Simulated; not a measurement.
Debugging a ladder of methods at one geometry of AsBGeH₄O, SMILES [GeH3][As]1BO1 (the DFT code, driven from Python).

Script `run_methods.py`:
```python
"""AsBGeH4O at several levels of theory."""

import dft as az

BASIS_SET = "def2-SVP"


def main() -> None:
    geometry = (
        az.Crystal.molecule()
        .atom("Ge", (0.4152, 1.0683, -0.6572))
        .atom("As", (0.459, -0.0066, 1.4507))
        .atom("B", (-0.8308, -1.5499, 0.747))
        .atom("O", (0.74, -1.5906, 0.6842))
        .atom("H", (1.3273, 0.4042, -1.6822))
        .atom("H", (0.7952, 2.6082, -0.4941))
        .atom("H", (-1.0543, 1.0602, -1.2161))
        .atom("H", (-1.7596, -2.0508, 1.1119))
    )

    base = geometry.calculation().basis(gaussian=BASIS_SET)

    methods = ["mp2", "ccsd", "ccsd_t"]
    reports = [base.correlation(m).run().report() for m in methods]
    print(f"Hartree-Fock reference {reports[0]['reference_energy_ev'] / 27.211386246:.6f} Ha")
    best = reports[-1]["free_energy_ev"] - reports[-1]["reference_energy_ev"]
    for method, each in zip(methods, reports):
        gained = each["free_energy_ev"] - each["reference_energy_ev"]
        print(f"{method:8s} total {each['free_energy_ev'] / 27.211386246:.6f} Ha  correlation {gained:9.4f} eV  ({100 * gained / best:.1f} % of the last)")


if __name__ == "__main__":
    main()
```

`python run_methods.py` gives:
```text
Traceback (most recent call last):
  File "run_methods.py", line 33, in <module>
    main()
    ~~~~^^
  File "run_methods.py", line 24, in main
    reports = [base.correlation(m).run().report() for m in methods]
               ~~~~~~~~~~~~~~~~~~~~~~~~~~~~~~~~^^
TypeError: 'dict' object is not callable
```

Why does it end like this?

The fault: report is a dict, not a method. The change:

```diff
--- before
+++ after
@@ -23,3 +23,3 @@
     methods = ["mp2", "ccsd", "ccsd_t"]
-    reports = [base.correlation(m).run().report() for m in methods]
+    reports = [base.correlation(m).run().report for m in methods]
     print(f"Hartree-Fock reference {reports[0]['reference_energy_ev'] / 27.211386246:.6f} Ha")
```

After the fix:

```console
$ python run_methods.py
Hartree-Fock reference -4410.738793 Ha
mp2      total -4411.478375 Ha  correlation  -20.1250 eV  (94.1 % of the last)
ccsd     total -4411.497351 Ha  correlation  -20.6414 eV  (96.5 % of the last)
ccsd_t   total -4411.524551 Ha  correlation  -21.3816 eV  (100.0 % of the last)
```

Total energies depend on the basis set; only differences at equal settings carry meaning. The geometry is a force-field or estimated start, not a minimum of this method, and the basis set is short of its limit. A lower total doesn't mark the better method: functionals have no common bound, and MP2 and coupled cluster aren't variational. Inner cores stay frozen; a filled d shell under the valence of the heavier atoms is correlated with it. Wall time of the script: 45 s on 1 thread of Arm Neoverse V2 (shared host), peak memory 0.59 GiB.
